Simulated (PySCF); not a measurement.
# VCl6 (-3): ligand-field states

Wanted: ligand-field states for VCl6 (-3).

Computed with PySCF 2.14.0 and routines of our own; the level stands in each step. Atoms count from 0.

### 1 The system as given

7 atoms, charge -3, states of the metal's open shell are computed; geometry from: model geometry, bond lengths from ionic radii.

### 2 Ligand-field states: state-averaged CASSCF in water

What the job is given:

```
{"job": {"kind": "lf", "basis": {"metal": "x2c-TZVPall", "ligand": "x2c-SVPall"}, "nevpt": true, "solvent": "water"}, "charge": -3, "metal": "V", "open_shell": "d2"}
V      0.000000     0.000000     0.000000
Cl     0.000000     0.000000     2.350000
Cl     0.000000     0.000000    -2.350000
Cl     2.350000     0.000000     0.000000
Cl    -2.350000     0.000000     0.000000
Cl     0.000000     2.350000     0.000000
Cl    -0.000000    -2.350000     0.000000
```

Method: state-averaged CASSCF of the metal d shell, SC-NEVPT2 on the averaged canonical orbitals, state-interaction spin-orbit coupling.

Command:

```
> OMP_NUM_THREADS=1 python lf_run.py task.json out
```

One launch serves the whole session: the jobs run in the order shown.

The program printed, shortened:

```text
basis functions 156, electrons 128, active (2e, 5o)
stage 1: DIIS on the effective Fock matrix, level shift 0.30
cycle   1  E = -3712.1084889027  dE = -3.712e+03  max|g| = 1.055e+00
cycle   2  E = -3709.4639147017  dE =  2.645e+00  max|g| = 2.367e+00
cycle   3  E = -3710.9771867435  dE = -1.513e+00  max|g| = 1.867e+00
cycle   4  E = -3713.1719253953  dE = -2.195e+00  max|g| = 1.885e-01
cycle   5  E = -3713.2934710950  dE = -1.215e-01  max|g| = 5.597e-02
cycle   6  E = -3713.3115583958  dE = -1.809e-02  max|g| = 3.169e-02
cycle   7  E = -3713.3178028319  dE = -6.244e-03  max|g| = 1.002e-02
cycle   8  E = -3713.3185332036  dE = -7.304e-04  max|g| = 4.727e-03
cycle   9  E = -3713.3186029160  dE = -6.971e-05  max|g| = 2.885e-03
cycle  10  E = -3713.3186087911  dE = -5.875e-06  max|g| = 1.633e-03
[... 8 cycles left out ...]
cycle  19  E = -3713.3186130328  dE = -7.140e-11  max|g| = 2.306e-04
cycle  20  E = -3713.3186130326  dE =  1.523e-10  max|g| = 2.324e-04
cycle  21  E = -3713.3186130452  dE = -1.260e-08  max|g| = 2.024e-04
cycle  22  E = -3713.3186130479  dE = -2.635e-09  max|g| = 1.804e-04
cycle  23  E = -3713.3186130458  dE =  2.053e-09  max|g| = 1.539e-04
cycle  24  E = -3713.3186130352  dE =  1.058e-08  max|g| = 1.896e-04
cycle  25  E = -3713.3186129992  dE =  3.602e-08  max|g| = 2.639e-04
cycle  26  E = -3713.3186128956  dE =  1.036e-07  max|g| = 4.254e-04
cycle  27  E = -3713.3186126049  dE =  2.907e-07  max|g| = 6.475e-04
cycle  28  E = -3713.3186117924  dE =  8.125e-07  max|g| = 1.110e-03
stage 2: quasi-Newton rotations from the point of smallest gradient
cycle  30  E = -3713.3186130782  dE = -3.235e-08  max|g| = 6.299e-05
cycle  31  E = -3713.3186130833  dE = -5.107e-09  max|g| = 3.311e-05
cycle  32  E = -3713.3186130842  dE = -9.836e-10  max|g| = 5.866e-06
converged average energy = -3713.3186130842

 mult deg   label        CASSCF/cm-1   NEVPT2/cm-1
   3   3   3T1g                0.0           0.0
   1   3   1T2g            13416.6       11430.1
   1   2   1Eg             13853.0       11713.3
   3   3   3T2g            11347.1       13607.0
   3   3   3T1g            23822.4       22871.2
   1   1   1A1g            27056.4       24479.8
   1   3   1T2g            26339.0       26247.1
   3   1   3A2g            24210.2       28553.5
   1   3   1T1g            29226.5       29120.3
   1   2   1Eg             38604.0       40681.5
   1   1   1A1g            58710.0       54580.9

spin-orbit levels / cm-1
      0.00  x2  3T1g 1.00
      4.50  x3  3T1g 1.00
    263.14  x3  3T1g 1.00
    391.80  x1  3T1g 1.00
  11544.55  x3  1T2g 0.99
  11849.25  x2  1Eg 1.00
  13647.38  x1  3T2g 1.00
  13715.51  x3  3T2g 0.99
  13793.78  x3  3T2g 1.00
  13796.81  x2  3T2g 1.00
  22834.28  x1  3T1g 0.99
  22928.96  x3  3T1g 1.00
  23087.33  x3  3T1g 1.00
  23091.94  x2  3T1g 1.00
  24629.55  x1  1A1g 0.99
  26378.23  x3  1T2g 0.99
  28706.40  x3  3A2g 0.99
  29259.47  x3  1T1g 1.00
  40822.26  x2  1Eg 1.00
  54723.13  x1  1A1g 1.00
```

Run time: 20 s. Hardware: 1 thread of Arm Neoverse V2, shared host; peak memory 0.4 GiB.

Key values:

| quantity | value |
| --- | --- |
| spin-orbit constant ζ | 174 cm⁻¹ |

Powder susceptibility:

```
T (K)  χT (cm³ K/mol)  μ(eff)
    2           0.058    0.68
    5           0.097    0.88
   10           0.123    0.99
   20           0.161    1.14
   30           0.198    1.26
   50           0.270    1.47
   75           0.360    1.70
  100           0.447    1.89
  150           0.606    2.20
  200           0.736    2.43
  250           0.838    2.59
  300           0.917    2.71
```

Orbitals, density, ELF and potential are computed afterwards from the orbital file.

The spin density lies nearest to V0 94 %.

### 3 Ligand-field states: state-averaged CASSCF (bond length × 0.92) in water

What the job is given:

```
{"job": {"kind": "lf", "basis": {"metal": "x2c-TZVPall", "ligand": "x2c-SVPall"}, "nevpt": true, "solvent": "water", "reuse": true}, "charge": -3, "metal": "V", "open_shell": "d2"}
V      0.000000     0.000000     0.000000
Cl     0.000000     0.000000     2.162000
Cl     0.000000     0.000000    -2.162000
Cl     2.162000     0.000000     0.000000
Cl    -2.162000     0.000000     0.000000
Cl     0.000000     2.162000     0.000000
Cl    -0.000000    -2.162000     0.000000
```

Method: state-averaged CASSCF of the metal d shell, SC-NEVPT2 on the averaged canonical orbitals, state-interaction spin-orbit coupling.

The program printed:

```text
basis functions 156, electrons 128, active (2e, 5o)
start from the orbitals of the previous structure
stage 1: DIIS on the effective Fock matrix, level shift 0.30
cycle   1  E = -3708.1990332432  dE = -3.708e+03  max|g| = 5.228e+00
cycle   2  E = -3712.6507459330  dE = -4.452e+00  max|g| = 9.758e-01
cycle   3  E = -3712.9031203225  dE = -2.524e-01  max|g| = 5.538e-01
cycle   4  E = -3713.1244348442  dE = -2.213e-01  max|g| = 1.488e-01
cycle   5  E = -3713.1555673066  dE = -3.113e-02  max|g| = 3.636e-02
cycle   6  E = -3713.1574660235  dE = -1.899e-03  max|g| = 2.303e-02
cycle   7  E = -3713.1580716720  dE = -6.056e-04  max|g| = 1.441e-02
cycle   8  E = -3713.1583080101  dE = -2.363e-04  max|g| = 7.950e-03
cycle   9  E = -3713.1583663065  dE = -5.830e-05  max|g| = 4.254e-03
cycle  10  E = -3713.1583800149  dE = -1.371e-05  max|g| = 2.213e-03
...
cycle  32  E = -3713.1583867460  dE =  8.549e-11  max|g| = 2.666e-05
cycle  33  E = -3713.1583867458  dE =  1.869e-10  max|g| = 3.431e-05
cycle  34  E = -3713.1583867456  dE =  2.174e-10  max|g| = 4.024e-05
cycle  35  E = -3713.1583867454  dE =  1.633e-10  max|g| = 4.240e-05
cycle  36  E = -3713.1583867450  dE =  4.752e-10  max|g| = 4.939e-05
cycle  37  E = -3713.1583867442  dE =  7.858e-10  max|g| = 5.997e-05
cycle  38  E = -3713.1583867434  dE =  7.744e-10  max|g| = 6.394e-05
cycle  39  E = -3713.1583867417  dE =  1.676e-09  max|g| = 7.706e-05
cycle  40  E = -3713.1583867390  dE =  2.720e-09  max|g| = 9.696e-05
stage 2: quasi-Newton rotations from the point of smallest gradient
cycle  42  E = -3713.1583867465  dE = -3.602e-10  max|g| = 5.377e-06
converged average energy = -3713.1583867465

 mult deg   label        CASSCF/cm-1   NEVPT2/cm-1
   3   3   3T1g                0.0           0.0
   1   3   1T2g            12577.4       10579.1
   1   2   1Eg             12843.6       10727.9
   3   3   3T2g            17997.7       21079.1
   1   1   1A1g            27400.6       23557.4
   3   3   3T1g            29354.6       29309.0
   1   3   1T2g            31564.1       32389.4
   1   3   1T1g            34696.0       35307.3
   3   1   3A2g            37708.1       43498.7
   1   2   1Eg             51129.3       54653.5
   1   1   1A1g            67933.3       66194.4

spin-orbit levels / cm-1
      0.00  x2  3T1g 1.00
      2.41  x3  3T1g 1.00
    239.33  x3  3T1g 1.00
    355.76  x1  3T1g 1.00
  10699.24  x3  1T2g 1.00
  10851.73  x2  1Eg 1.00
  21108.23  x1  3T2g 1.00
  21157.51  x3  3T2g 1.00
  21249.35  x3  3T2g 1.00
  21250.53  x2  3T2g 1.00
  23677.83  x1  1A1g 1.00
  29294.19  x1  3T1g 1.00
  29362.17  x3  3T1g 1.00
  29499.20  x3  3T1g 1.00
  29505.02  x2  3T1g 1.00
  32516.65  x3  1T2g 1.00
  35432.44  x3  1T1g 1.00
  43626.42  x3  3A2g 1.00
  54779.16  x2  1Eg 1.00
  66320.87  x1  1A1g 1.00
```

It took 18 s on 1 thread of Arm Neoverse V2, shared host; peak memory 0.43 GiB.

Warnings kept with the result: strongly covalent, metal-shell active space is small for this complex.

In short:

```csv
quantity,value
spin-orbit constant ζ,163 cm⁻¹
```

Powder susceptibility:

| T (K) | χT (cm³ K/mol) | μ(eff) |
| --- | --- | --- |
| 2 | 0.106 | 0.92 |
| 20 | 0.195 | 1.25 |
| 100 | 0.487 | 1.97 |
| 300 | 0.927 | 2.72 |

### 4 Ligand-field states: state-averaged CASSCF (bond length × 0.95) in water

What the job is given:

```
{"job": {"kind": "lf", "basis": {"metal": "x2c-TZVPall", "ligand": "x2c-SVPall"}, "nevpt": true, "solvent": "water", "reuse": true}, "charge": -3, "metal": "V", "open_shell": "d2"}
V      0.000000     0.000000     0.000000
Cl     0.000000     0.000000     2.232500
Cl     0.000000     0.000000    -2.232500
Cl     2.232500     0.000000     0.000000
Cl    -2.232500     0.000000     0.000000
Cl     0.000000     2.232500     0.000000
Cl    -0.000000    -2.232500     0.000000
```

With the program's defaults for keys left out, this is: state-averaged CASSCF of the metal d shell, SC-NEVPT2 on the averaged canonical orbitals, state-interaction spin-orbit coupling.

The program printed:

```text
basis functions 156, electrons 128, active (2e, 5o)
start from the orbitals of the previous structure
stage 1: DIIS on the effective Fock matrix, level shift 0.30
cycle   1  E = -3712.1586121483  dE = -3.712e+03  max|g| = 2.772e+00
cycle   2  E = -3713.1972393244  dE = -1.039e+00  max|g| = 3.363e-01
cycle   3  E = -3713.2326343438  dE = -3.540e-02  max|g| = 6.425e-02
cycle   4  E = -3713.2318931790  dE =  7.412e-04  max|g| = 8.736e-02
cycle   5  E = -3713.2359274185  dE = -4.034e-03  max|g| = 5.280e-02
cycle   6  E = -3713.2385132843  dE = -2.586e-03  max|g| = 1.525e-02
cycle   7  E = -3713.2386940484  dE = -1.808e-04  max|g| = 7.540e-03
cycle   8  E = -3713.2387467608  dE = -5.271e-05  max|g| = 5.481e-03
cycle   9  E = -3713.2387631669  dE = -1.641e-05  max|g| = 4.669e-03
cycle  10  E = -3713.2387739429  dE = -1.078e-05  max|g| = 3.934e-03
cycle  11  E = -3713.2387802738  dE = -6.331e-06  max|g| = 2.893e-03
cycle  12  E = -3713.2387837913  dE = -3.517e-06  max|g| = 2.268e-03
cycle  13  E = -3713.2387860332  dE = -2.242e-06  max|g| = 1.732e-03
cycle  14  E = -3713.2387871375  dE = -1.104e-06  max|g| = 1.450e-03
cycle  15  E = -3713.2387877681  dE = -6.306e-07  max|g| = 1.229e-03
cycle  16  E = -3713.2387880390  dE = -2.709e-07  max|g| = 1.062e-03
cycle  17  E = -3713.2387881474  dE = -1.084e-07  max|g| = 9.189e-04
cycle  18  E = -3713.2387882310  dE = -8.359e-08  max|g| = 8.240e-04
cycle  19  E = -3713.2387882700  dE = -3.905e-08  max|g| = 7.058e-04
cycle  20  E = -3713.2387882475  dE =  2.249e-08  max|g| = 6.708e-04
cycle  21  E = -3713.2387884481  dE = -2.006e-07  max|g| = 5.712e-04
cycle  22  E = -3713.2387884104  dE =  3.774e-08  max|g| = 7.102e-04
cycle  23  E = -3713.2387881534  dE =  2.570e-07  max|g| = 8.626e-04
cycle  24  E = -3713.2387875879  dE =  5.656e-07  max|g| = 1.035e-03
cycle  25  E = -3713.2387865492  dE =  1.039e-06  max|g| = 1.334e-03
cycle  26  E = -3713.2387845078  dE =  2.041e-06  max|g| = 1.961e-03
stage 2: quasi-Newton rotations from the point of smallest gradient
cycle  28  E = -3713.2387889626  dE = -5.145e-07  max|g| = 3.567e-04
cycle  29  E = -3713.2387891099  dE = -1.473e-07  max|g| = 1.119e-04
cycle  30  E = -3713.2387891230  dE = -1.316e-08  max|g| = 2.694e-05
cycle  31  E = -3713.2387891241  dE = -1.057e-09  max|g| = 3.947e-06
converged average energy = -3713.2387891241

 mult deg   label        CASSCF/cm-1   NEVPT2/cm-1
   3   3   3T1g                0.0           0.0
   1   3   1T2g            12959.8       10959.3
   1   2   1Eg             13278.4       11149.9
   3   3   3T2g            15085.6       17827.6
   1   1   1A1g            27448.8       24116.9
   3   3   3T1g            26907.6       26484.7
   1   3   1T2g            29244.3       29692.0
   1   3   1T1g            32304.0       32618.7
   3   1   3A2g            31824.3       37013.9
   1   2   1Eg             45656.8       48586.2
   1   1   1A1g            63709.8       61000.8

spin-orbit levels / cm-1
      0.00  x2  3T1g 1.00
      3.09  x3  3T1g 1.00
    249.04  x3  3T1g 1.00
    370.46  x1  3T1g 1.00
  11082.03  x3  1T2g 1.00
  11278.86  x2  1Eg 1.00
  17861.05  x1  3T2g 1.00
  17913.27  x3  3T2g 1.00
  18004.46  x3  3T2g 1.00
  18006.18  x2  3T2g 1.00
  24236.56  x1  1A1g 0.99
  26473.37  x1  3T1g 0.99
  26539.56  x3  3T1g 1.00
  26685.02  x3  3T1g 1.00
  26690.45  x2  3T1g 1.00
  29823.38  x3  1T2g 1.00
  32749.44  x3  1T1g 1.00
  37149.08  x3  3A2g 1.00
  48717.81  x2  1Eg 1.00
  61133.51  x1  1A1g 1.00
```

Run time: 14 s. Hardware: 1 thread of Arm Neoverse V2, shared host; peak memory 0.44 GiB.

In short:

```
             quantity     value
spin-orbit constant ζ  168 cm⁻¹
```

Powder susceptibility:

```csv
T (K),χT (cm³ K/mol),μ(eff)
2,0.086,0.83
20,0.181,1.20
100,0.470,1.94
300,0.923,2.72
```

### 5 Ligand-field states: state-averaged CASSCF (bond length × 0.98) in water

What the job is given:

```
{"job": {"kind": "lf", "basis": {"metal": "x2c-TZVPall", "ligand": "x2c-SVPall"}, "nevpt": true, "solvent": "water", "reuse": true}, "charge": -3, "metal": "V", "open_shell": "d2"}
V      0.000000     0.000000     0.000000
Cl     0.000000     0.000000     2.303000
Cl     0.000000     0.000000    -2.303000
Cl     2.303000     0.000000     0.000000
Cl    -2.303000     0.000000     0.000000
Cl     0.000000     2.303000     0.000000
Cl    -0.000000    -2.303000     0.000000
```

Method: state-averaged CASSCF of the metal d shell, SC-NEVPT2 on the averaged canonical orbitals, state-interaction spin-orbit coupling.

The program printed:

```text
basis functions 156, electrons 128, active (2e, 5o)
start from the orbitals of the previous structure
stage 1: DIIS on the effective Fock matrix, level shift 0.30
cycle   1  E = -3712.5602347155  dE = -3.713e+03  max|g| = 2.154e+00
cycle   2  E = -3713.2624535098  dE = -7.022e-01  max|g| = 2.710e-01
cycle   3  E = -3713.2871251664  dE = -2.467e-02  max|g| = 6.021e-02
cycle   4  E = -3713.2853206948  dE =  1.804e-03  max|g| = 9.542e-02
cycle   5  E = -3713.2889545183  dE = -3.634e-03  max|g| = 6.881e-02
cycle   6  E = -3713.2927943575  dE = -3.840e-03  max|g| = 3.200e-02
cycle   7  E = -3713.2931073171  dE = -3.130e-04  max|g| = 2.446e-02
cycle   8  E = -3713.2932431233  dE = -1.358e-04  max|g| = 2.221e-02
cycle   9  E = -3713.2933780309  dE = -1.349e-04  max|g| = 1.921e-02
cycle  10  E = -3713.2934892401  dE = -1.112e-04  max|g| = 1.651e-02
cycle  11  E = -3713.2935093923  dE = -2.015e-05  max|g| = 1.635e-02
cycle  12  E = -3713.2935174844  dE = -8.092e-06  max|g| = 1.637e-02
cycle  13  E = -3713.2935126802  dE =  4.804e-06  max|g| = 1.679e-02
cycle  14  E = -3713.2935095332  dE =  3.147e-06  max|g| = 1.740e-02
cycle  15  E = -3713.2935333705  dE = -2.384e-05  max|g| = 1.597e-02
cycle  16  E = -3713.2935658174  dE = -3.245e-05  max|g| = 1.503e-02
cycle  17  E = -3713.2936066641  dE = -4.085e-05  max|g| = 1.299e-02
cycle  18  E = -3713.2936232656  dE = -1.660e-05  max|g| = 1.204e-02
cycle  19  E = -3713.2936196257  dE =  3.640e-06  max|g| = 1.132e-02
cycle  20  E = -3713.2935887574  dE =  3.087e-05  max|g| = 1.107e-02
cycle  21  E = -3713.2935170991  dE =  7.166e-05  max|g| = 1.056e-02
cycle  22  E = -3713.2933632077  dE =  1.539e-04  max|g| = 1.473e-02
cycle  23  E = -3713.2929467755  dE =  4.164e-04  max|g| = 3.110e-02
cycle  24  E = -3713.2917126189  dE =  1.234e-03  max|g| = 5.211e-02
cycle  25  E = -3713.2885751746  dE =  3.137e-03  max|g| = 8.287e-02
stage 2: quasi-Newton rotations from the point of smallest gradient
cycle  27  E = -3713.2937593459  dE = -2.422e-04  max|g| = 4.424e-03
cycle  28  E = -3713.2937874565  dE = -2.811e-05  max|g| = 2.770e-03
cycle  29  E = -3713.2937938524  dE = -6.396e-06  max|g| = 3.548e-04
cycle  30  E = -3713.2937941903  dE = -3.379e-07  max|g| = 1.100e-04
cycle  31  E = -3713.2937942137  dE = -2.339e-08  max|g| = 2.358e-05
cycle  32  E = -3713.2937942150  dE = -1.329e-09  max|g| = 6.879e-06
converged average energy = -3713.2937942150

 mult deg   label        CASSCF/cm-1   NEVPT2/cm-1
   3   3   3T1g                0.0           0.0
   1   3   1T2g            13258.3       11263.3
   1   2   1Eg             13644.0       11506.5
   3   3   3T2g            12694.6       15133.2
   3   3   3T1g            24925.0       24168.7
   1   1   1A1g            27269.3       24410.4
   1   3   1T2g            27372.0       27480.9
   1   3   1T1g            30335.8       30385.3
   3   1   3A2g            26964.0       31620.1
   1   2   1Eg             41148.0       43543.1
   1   1   1A1g            60441.7       56842.3

spin-orbit levels / cm-1
      0.00  x2  3T1g 1.00
      3.90  x3  3T1g 1.00
    257.81  x3  3T1g 1.00
    383.73  x1  3T1g 1.00
  11384.96  x3  1T2g 1.00
  11639.91  x2  1Eg 1.00
  15170.81  x1  3T2g 1.00
  15228.88  x3  3T2g 1.00
  15316.12  x3  3T2g 1.00
  15318.52  x2  3T2g 1.00
  24096.11  x1  3T1g 0.90 1A1g 0.10
  24225.25  x3  3T1g 1.00
  24378.62  x3  3T1g 1.00
  24383.58  x2  3T1g 1.00
  24593.92  x1  1A1g 0.90 3T1g 0.10
  27614.23  x3  1T2g 1.00
  30521.26  x3  1T1g 1.00
  31764.05  x3  3A2g 1.00
  43680.27  x2  1Eg 1.00
  56980.85  x1  1A1g 1.00
```

It took 15 s on 1 thread of Arm Neoverse V2, shared host; peak memory 0.44 GiB.

In short:

```
             quantity     value
spin-orbit constant ζ  172 cm⁻¹
```

Powder susceptibility:

```csv
T (K),χT (cm³ K/mol),μ(eff)
2,0.068,0.74
20,0.169,1.16
100,0.456,1.91
300,0.919,2.71
```

### 6 Ligand-field states: state-averaged CASSCF (bond length × 1.02) in water

What the job is given:

```
{"job": {"kind": "lf", "basis": {"metal": "x2c-TZVPall", "ligand": "x2c-SVPall"}, "nevpt": true, "solvent": "water", "reuse": true}, "charge": -3, "metal": "V", "open_shell": "d2"}
V      0.000000     0.000000     0.000000
Cl     0.000000     0.000000     2.397000
Cl     0.000000     0.000000    -2.397000
Cl     2.397000     0.000000     0.000000
Cl    -2.397000     0.000000     0.000000
Cl     0.000000     2.397000     0.000000
Cl    -0.000000    -2.397000     0.000000
```

Level: state-averaged CASSCF of the metal d shell, SC-NEVPT2 on the averaged canonical orbitals, state-interaction spin-orbit coupling.

The program printed:

```text
basis functions 156, electrons 128, active (2e, 5o)
start from the orbitals of the previous structure
stage 1: DIIS on the effective Fock matrix, level shift 0.30
cycle   1  E = -3712.5095580166  dE = -3.713e+03  max|g| = 2.102e+00
cycle   2  E = -3713.2947372555  dE = -7.852e-01  max|g| = 2.644e-01
cycle   3  E = -3713.3235168603  dE = -2.878e-02  max|g| = 9.068e-02
cycle   4  E = -3713.3230080763  dE =  5.088e-04  max|g| = 1.103e-01
cycle   5  E = -3713.3256409686  dE = -2.633e-03  max|g| = 9.326e-02
cycle   6  E = -3713.3323388490  dE = -6.698e-03  max|g| = 5.680e-02
cycle   7  E = -3713.3319973207  dE =  3.415e-04  max|g| = 5.545e-02
cycle   8  E = -3713.3311673323  dE =  8.300e-04  max|g| = 6.124e-02
cycle   9  E = -3713.3307147930  dE =  4.525e-04  max|g| = 6.384e-02
cycle  10  E = -3713.3298878558  dE =  8.269e-04  max|g| = 6.923e-02
cycle  11  E = -3713.3280922901  dE =  1.796e-03  max|g| = 6.631e-02
cycle  12  E = -3713.3238724740  dE =  4.220e-03  max|g| = 8.119e-02
cycle  13  E = -3713.3155013755  dE =  8.371e-03  max|g| = 1.158e-01
cycle  14  E = -3713.2961842351  dE =  1.932e-02  max|g| = 1.511e-01
cycle  15  E = -3713.2506796412  dE =  4.550e-02  max|g| = 2.183e-01
stage 2: quasi-Newton rotations from the point of smallest gradient
cycle  17  E = -3713.3348875001  dE = -2.890e-03  max|g| = 3.187e-02
cycle  18  E = -3713.3358410969  dE = -9.536e-04  max|g| = 4.643e-03
cycle  19  E = -3713.3358674419  dE = -2.635e-05  max|g| = 1.257e-03
cycle  20  E = -3713.3358698294  dE = -2.387e-06  max|g| = 2.785e-04
cycle  21  E = -3713.3358699484  dE = -1.190e-07  max|g| = 9.698e-05
cycle  22  E = -3713.3358699625  dE = -1.408e-08  max|g| = 1.494e-05
cycle  23  E = -3713.3358699627  dE = -2.265e-10  max|g| = 3.798e-06
converged average energy = -3713.3358699627

 mult deg   label        CASSCF/cm-1   NEVPT2/cm-1
   3   3   3T1g                0.0           0.0
   1   3   1T2g            13545.3       11570.8
   1   2   1Eg             14035.3       11897.4
   3   3   3T2g            10172.7       12274.7
   3   3   3T1g            22872.1       21749.7
   1   1   1A1g            26791.2       24464.2
   1   3   1T2g            25457.5       25186.2
   3   1   3A2g            21799.8       25866.7
   1   3   1T1g            28260.1       28016.2
   1   2   1Eg             36387.4       38180.1
   1   1   1A1g            57281.0       52682.1

spin-orbit levels / cm-1
      0.00  x2  3T1g 1.00
      5.15  x3  3T1g 1.00
    268.07  x3  3T1g 1.00
    399.25  x1  3T1g 1.00
  11642.73  x3  1T2g 0.91 3T2g 0.08
  12034.41  x2  1Eg 1.00
  12317.68  x1  3T2g 1.00
  12430.76  x3  3T2g 0.92 1T2g 0.08
  12465.08  x3  3T2g 1.00
  12470.06  x2  3T2g 1.00
  21716.50  x1  3T1g 1.00
  21808.60  x3  3T1g 1.00
  21971.73  x3  3T1g 1.00
  21975.96  x2  3T1g 1.00
  24612.17  x1  1A1g 1.00
  25294.06  x3  1T2g 0.95 3A2g 0.05
  26049.32  x3  3A2g 0.95 1T2g 0.05
  28158.54  x3  1T1g 1.00
  38324.09  x2  1Eg 1.00
  52827.83  x1  1A1g 1.00
```

Run time: 12 s. Hardware: 1 thread of Arm Neoverse V2, shared host; peak memory 0.43 GiB.

In short:

```csv
quantity,value
spin-orbit constant ζ,176 cm⁻¹
```

Powder susceptibility:

```
T (K)  χT (cm³ K/mol)  μ(eff)
    2           0.049    0.62
   20           0.155    1.11
  100           0.440    1.88
  300           0.916    2.71
```

(Part 1 of 2 ends here.)
